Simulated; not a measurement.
# CH6OS2Si: the cost of one run

Method: RKS PBE-D4/6-31G*.

## (1) The structure to begin with

Bond lengths: C1–S2 1.746 Å, S2–Si3 2.138 Å, Si3–O4 1.566 Å, Si3–S5 2.158 Å, C1–H6 1.125 Å, C1–H7 1.076 Å, C1–H8 1.154 Å, Si3–H9 1.500 Å, O4–H10 0.966 Å, S5–H11 1.366 Å. Angles (14 of 15 angles, heavy atoms first): C1–S2–Si3 103.5°, S2–Si3–O4 109.4°, S2–Si3–S5 107.5°, O4–Si3–S5 105.1°, S2–C1–H6 113.2°, S2–C1–H7 112.6°, S2–C1–H8 110.6°, S2–Si3–H9 108.9°, O4–Si3–H9 114.6°, S5–Si3–H9 111.1°, Si3–O4–H10 118.1°, Si3–S5–H11 95.0°, H6–C1–H7 108.5°, H6–C1–H8 104.6°.

As a file:

```xyz
11

C    -1.2689    0.0224    1.5675
S     0.2666   -0.6411    1.0655
Si    0.5996    0.2598   -0.8446
O    -0.4951   -0.2343   -1.8493
S     2.4616   -0.5152   -1.6135
H    -2.1004   -0.1872    0.8400
H    -1.5705   -0.3242    2.5406
H    -1.2145    1.1739    1.6218
H     0.6651    1.7483   -0.6735
H    -0.4679   -1.1570   -2.1331
H     3.1897   -0.2024   -0.5008
```

## (2) Relaxing the start

Input file input.yaml:

```yaml
crystal:
  periodic: [false, false, false]
  atoms:
    - { symbol: C, position_ang: [-1.2689, 0.0224, 1.5675] }
    - { symbol: S, position_ang: [0.2666, -0.6411, 1.0655] }
    - { symbol: Si, position_ang: [0.5996, 0.2598, -0.8446] }
    - { symbol: O, position_ang: [-0.4951, -0.2343, -1.8493] }
    - { symbol: S, position_ang: [2.4616, -0.5152, -1.6135] }
    - { symbol: H, position_ang: [-2.1004, -0.1872, 0.84] }
    - { symbol: H, position_ang: [-1.5705, -0.3242, 2.5406] }
    - { symbol: H, position_ang: [-1.2145, 1.1739, 1.6218] }
    - { symbol: H, position_ang: [0.6651, 1.7483, -0.6735] }
    - { symbol: H, position_ang: [-0.4679, -1.157, -2.1331] }
    - { symbol: H, position_ang: [3.1897, -0.2024, -0.5008] }
basis:
  gaussian: { orbitals: "6-31G*" }
hamiltonian:
  xc: pbe
  dispersion: d4
relax:
  f_tol: 0.02
  max_steps: 40
scf:
  lower_state_search: "off"
```

Started as:

```bash
dft run input.yaml --threads 2 --pin off --max-ram 3072MiB --backend cpu --events-out ev --progress --plain --runs-dir out
```

**Question.** How long does this run take on 2 threads of Arm Neoverse N1, shared host, and how much memory does it need?

About 38 s, with a peak of 0.15 GiB.
